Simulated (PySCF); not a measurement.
# F2GeH6N2, a solvent cluster as drawn: NMR shifts and interaction energy, part 4 of 4

PySCF 2.14.0. Atoms count from 0, parts from 1. The steps go on from the part before.

### 13 Counterpoise and decomposition: PBE0-D3(BJ)/def2-SVPD, 1000 fs

The job: settings as JSON, then the geometry in Å.

```
{"job": {"kind": "inter", "xc": "PBE0", "basis": "def2-SVPD", "disp": "d3bj"}, "charge": 0, "multiplicity": 1, "parts": [{"atoms": "0-2", "charge": 0, "multiplicity": 1}, {"atoms": "3-6", "charge": 0, "multiplicity": 1}, {"atoms": "7-10", "charge": 0, "multiplicity": 1}]}
F     -1.255025    -0.393780     0.477658
Ge     0.403958     0.013545    -0.301184
F      0.806639    -1.577007    -1.168503
N      0.925272    -1.841129     1.543044
H      1.732161    -2.302741     1.159145
H      0.993025    -1.993258     2.568209
H      0.137033    -2.341512     1.219004
N     -0.698778     0.450811    -2.131369
H     -1.149887    -0.386755    -2.468674
H     -1.333453     1.179690    -2.032952
H      0.035546     0.604391    -2.828801
```

Level: PBE0-D3(BJ)/def2-SVPD interaction energy, counterpoise and uncorrected, gas phase.

The log of the run:

```text
part 1, own basis, geometry of the cluster
coarse grid: 18016 points
cycle   1  E = -2275.7488152600  dE = -6.775e-01  |g| = 8.935e-01  |ddm| = 1.763e+00
cycle   2  E = -2274.9525554001  dE =  7.963e-01  |g| = 2.276e+00  |ddm| = 2.323e+00
cycle   3  E = -2275.9023589171  dE = -9.498e-01  |g| = 1.131e-01  |ddm| = 1.504e+00
cycle   4  E = -2275.9030507590  dE = -6.918e-04  |g| = 7.826e-02  |ddm| = 1.374e-01
cycle   5  E = -2275.9037599953  dE = -7.092e-04  |g| = 2.951e-02  |ddm| = 6.035e-02
cycle   6  E = -2275.9039111473  dE = -1.512e-04  |g| = 4.478e-03  |ddm| = 1.973e-02
cycle   7  E = -2275.9039157978  dE = -4.651e-06  |g| = 4.339e-04  |ddm| = 5.211e-03
final grid: 36248 points
cycle   8  E = -2275.9039594888  dE = -8.315e-08  |g| = 4.575e-04  |ddm| = 1.504e-03
cycle   9  E = -2275.9039594242  dE =  6.465e-08  |g| = 7.779e-04  |ddm| = 8.907e-04
cycle  10  E = -2275.9039595240  dE = -9.986e-08  |g| = 7.997e-05  |ddm| = 5.461e-04
cycle  11  E = -2275.9039595249  dE = -8.426e-10  |g| = 1.729e-05  |ddm| = 5.941e-05
converged SCF energy = -2275.9039595249

part 2, own basis, geometry of the cluster
coarse grid: 2928 points
cycle   1  E = -56.4224081463  dE = -9.060e-02  |g| = 3.475e-01  |ddm| = 1.811e+00
cycle   2  E = -56.4009266708  dE =  2.148e-02  |g| = 4.707e-01  |ddm| = 1.093e+00
cycle   3  E = -56.4503240655  dE = -4.940e-02  |g| = 1.522e-02  |ddm| = 5.349e-01
cycle   4  E = -56.4503740245  dE = -4.996e-05  |g| = 2.163e-03  |ddm| = 1.317e-02
cycle   5  E = -56.4503749882  dE = -9.637e-07  |g| = 3.052e-04  |ddm| = 4.487e-03
final grid: 27112 points
cycle   6  E = -56.4521900634  dE = -5.713e-06  |g| = 4.867e-03  |ddm| = 1.312e-02
cycle   7  E = -56.4521860205  dE =  4.043e-06  |g| = 6.553e-03  |ddm| = 1.228e-02
cycle   8  E = -56.4521952112  dE = -9.191e-06  |g| = 1.007e-04  |ddm| = 6.901e-03
cycle   9  E = -56.4521952139  dE = -2.679e-09  |g| = 2.517e-05  |ddm| = 1.746e-04
cycle  10  E = -56.4521952140  dE = -1.757e-10  |g| = 1.861e-06  |ddm| = 2.997e-05
converged SCF energy = -56.4521952140

part 3, own basis, geometry of the cluster
coarse grid: 2928 points
cycle   1  E = -56.4185430723  dE = -7.508e-02  |g| = 3.562e-01  |ddm| = 1.848e+00
cycle   2  E = -56.3968232341  dE =  2.172e-02  |g| = 4.782e-01  |ddm| = 1.091e+00
cycle   3  E = -56.4474954968  dE = -5.067e-02  |g| = 1.401e-02  |ddm| = 5.339e-01
cycle   4  E = -56.4475379668  dE = -4.247e-05  |g| = 2.284e-03  |ddm| = 1.354e-02
cycle   5  E = -56.4475390416  dE = -1.075e-06  |g| = 3.293e-04  |ddm| = 4.893e-03
final grid: 27112 points
cycle   6  E = -56.4498837473  dE = -3.872e-06  |g| = 5.106e-03  |ddm| = 1.350e-02
cycle   7  E = -56.4498794225  dE =  4.325e-06  |g| = 6.838e-03  |ddm| = 1.225e-02
cycle   8  E = -56.4498893800  dE = -9.958e-06  |g| = 7.765e-05  |ddm| = 7.173e-03
cycle   9  E = -56.4498893815  dE = -1.483e-09  |g| = 2.234e-05  |ddm| = 1.024e-04
cycle  10  E = -56.4498893816  dE = -1.352e-10  |g| = 1.957e-06  |ddm| = 2.567e-05
converged SCF energy = -56.4498893816

part 1, own basis, relaxed alone: E = -2275.9120038282 (as before)

part 2, own basis, relaxed alone: E = -56.4532890317 (as before)

part 3, own basis, relaxed alone: E = -56.4532890317 (as before)

cluster
final grid: 90464 points
cycle   1  E = -2388.8523609121  dE = -7.422e-02  |g| = 1.389e-01  |ddm| = 3.747e+00
cycle   2  E = -2388.8525202850  dE = -1.594e-04  |g| = 1.551e-01  |ddm| = 4.600e-01
cycle   3  E = -2388.8577988595  dE = -5.279e-03  |g| = 2.442e-02  |ddm| = 1.693e-01
cycle   4  E = -2388.8579138312  dE = -1.150e-04  |g| = 5.376e-03  |ddm| = 2.947e-02
cycle   5  E = -2388.8579166079  dE = -2.777e-06  |g| = 4.573e-03  |ddm| = 1.140e-02
cycle   6  E = -2388.8579203407  dE = -3.733e-06  |g| = 5.725e-04  |ddm| = 4.346e-03
cycle   7  E = -2388.8579204005  dE = -5.983e-08  |g| = 2.114e-04  |ddm| = 8.454e-04
cycle   8  E = -2388.8579204093  dE = -8.722e-09  |g| = 5.087e-05  |ddm| = 2.647e-04
cycle   9  E = -2388.8579204097  dE = -4.629e-10  |g| = 2.048e-05  |ddm| = 1.107e-04
converged SCF energy = -2388.8579204097

part 1 in the basis of the cluster
final grid: 90464 points
cycle   1  E = -2275.9057171144  dE = -1.751e-03  |g| = 2.637e-03  |ddm| = 1.017e+00
cycle   2  E = -2275.9057191238  dE = -2.009e-06  |g| = 2.217e-03  |ddm| = 4.491e-02
cycle   3  E = -2275.9057196823  dE = -5.585e-07  |g| = 1.400e-03  |ddm| = 3.477e-03
cycle   4  E = -2275.9057200148  dE = -3.325e-07  |g| = 1.189e-04  |ddm| = 1.611e-03
cycle   5  E = -2275.9057200173  dE = -2.527e-09  |g| = 3.578e-05  |ddm| = 1.808e-04
cycle   6  E = -2275.9057200175  dE = -1.942e-10  |g| = 1.270e-05  |ddm| = 3.300e-05
converged SCF energy = -2275.9057200175

part 2 in the basis of the cluster
final grid: 90464 points
cycle   1  E = -56.4536527844  dE = -1.459e-03  |g| = 4.010e-03  |ddm| = 1.604e+00
cycle   2  E = -56.4536618347  dE = -9.050e-06  |g| = 2.289e-03  |ddm| = 1.280e-01
cycle   3  E = -56.4536626090  dE = -7.743e-07  |g| = 1.488e-03  |ddm| = 9.948e-03
cycle   4  E = -56.4536630938  dE = -4.848e-07  |g| = 1.937e-05  |ddm| = 4.263e-03
cycle   5  E = -56.4536630941  dE = -2.203e-10  |g| = 7.764e-06  |ddm| = 1.083e-04
converged SCF energy = -56.4536630941

part 3 in the basis of the cluster
final grid: 90464 points
cycle   1  E = -56.4516536538  dE = -1.768e-03  |g| = 4.764e-03  |ddm| = 2.293e+00
cycle   2  E = -56.4516645419  dE = -1.089e-05  |g| = 2.973e-03  |ddm| = 2.567e-01
cycle   3  E = -56.4516659929  dE = -1.451e-06  |g| = 1.656e-03  |ddm| = 1.942e-02
cycle   4  E = -56.4516665914  dE = -5.985e-07  |g| = 2.922e-05  |ddm| = 8.906e-03
cycle   5  E = -56.4516665917  dE = -3.743e-10  |g| = 1.079e-05  |ddm| = 2.537e-04
converged SCF energy = -56.4516665917

Interaction energy (kcal/mol)
  counterpoise      -31.934
  uncorrected       -35.073
  dispersion part    -2.522
  deformation         7.877
  binding           -24.056

Decomposition of the uncorrected value (kcal/mol)
  electrostatic     -88.137
  Pauli             105.647
  orbital           -50.061
  dispersion         -2.522

Charge of each part in the cluster: -0.208 0.047 0.161
```

Wall time 27 s (1 thread of Intel Xeon Platinum 8488C, shared host); peak memory 0.58 GiB.

Counterpoise interaction energy: -31.93 kcal/mol.

### 14 Run by run: NMR shifts

Isotropic shieldings (ppm) of some atoms, chosen among heavy atoms and hydrogens apart, with basis size and wall time:

```csv
frame,H9,H8,F2,F0,Ge1,N7,N3,functions,time
250 fs,30.13,30.46,255.2,268.4,1533,214.6,240.7,139,15 s
400 fs,28.11,28.29,249.5,226.7,1499,195.8,255.4,139,12 s
550 fs,29.86,28.82,239.1,239.9,1486,209.5,248.3,139,12 s
700 fs,29.08,30.08,249.7,246.3,1515,206.2,236.2,139,12 s
850 fs,32.09,31.30,244.0,241.0,1547,237.3,217.4,139,12 s
1000 fs,30.78,29.45,254.7,246.1,1545,210.6,232.6,139,12 s
```

### 15 Side by side

Energies in kcal/mol, with wall time:

| run | counterpoise | BSSE | electrostatic | Pauli | orbital | dispersion | time |
| --- | --- | --- | --- | --- | --- | --- | --- |
| PBE0-D3(BJ)/def2-SVPD, 250 fs | -25.28 | 3.35 | -91.30 | 114.7 | -49.49 | -2.52 | 31 s |
| PBE0-D3(BJ)/def2-SVPD, 400 fs | -26.69 | 2.99 | -99.97 | 130.7 | -58.07 | -2.33 | 27 s |
| PBE0-D3(BJ)/def2-SVPD, 550 fs | -19.91 | 3.17 | -82.18 | 112.2 | -50.63 | -2.44 | 28 s |
| PBE0-D3(BJ)/def2-SVPD, 700 fs | -24.99 | 3.21 | -90.78 | 116.8 | -51.76 | -2.49 | 29 s |
| PBE0-D3(BJ)/def2-SVPD, 850 fs | -28.05 | 3.10 | -67.25 | 78.32 | -39.75 | -2.46 | 27 s |
| PBE0-D3(BJ)/def2-SVPD, 1000 fs | -31.93 | 3.14 | -88.14 | 105.6 | -50.06 | -2.52 | 27 s |

### 16 Summary of results

The summary covers parts 1 to 4.

| quantity | value |
| --- | --- |
| shieldings of H, F (PBE0/pcSseg-1, 250 fs) | H9 30.1, H10 30.4, H8 30.5, H5 30.9, H6 31.6, H4 32.0, F2 255.2, F0 268.4 ppm and more |
| interaction energy, counterpoise (PBE0-D3(BJ)/def2-SVPD, 250 fs) | -25.28 kcal/mol |
| superposition error | 3.35 kcal/mol |
| binding energy (with deformation) | -20.45 kcal/mol |
| range of the shielding of Ge1 | 1486 to 1547 ppm |
| range of the interaction energy over the runs of this table | -31.93 to -19.91 kcal/mol |

Shifts at one fixed geometry are not the observed spectrum, which averages over the motion. In the first frame run (250 fs): Shielding is most anisotropic at Ge1 (span 628 ppm, paramagnetic term -1221 ppm). Of the attraction, electrostatic 64 %, orbital 35 %, dispersion 2 %; Pauli repulsion takes back 114.7 kcal/mol. The geometry is that of tight binding, not a minimum at this level, so the binding values are rough. In ppm, Ge1 moves most: its shielding spreads over 61 ppm, from 1486 (550 fs) to 1547 (850 fs). The interaction energy runs from -31.93 (PBE0-D3(BJ)/def2-SVPD, 1000 fs) to -19.91 kcal/mol (PBE0-D3(BJ)/def2-SVPD, 550 fs); the frames are unrelaxed snapshots, so the spread is that of the geometry. Spin-orbit coupling is left out, which matters for shieldings and couplings at and beside the heavy atoms.
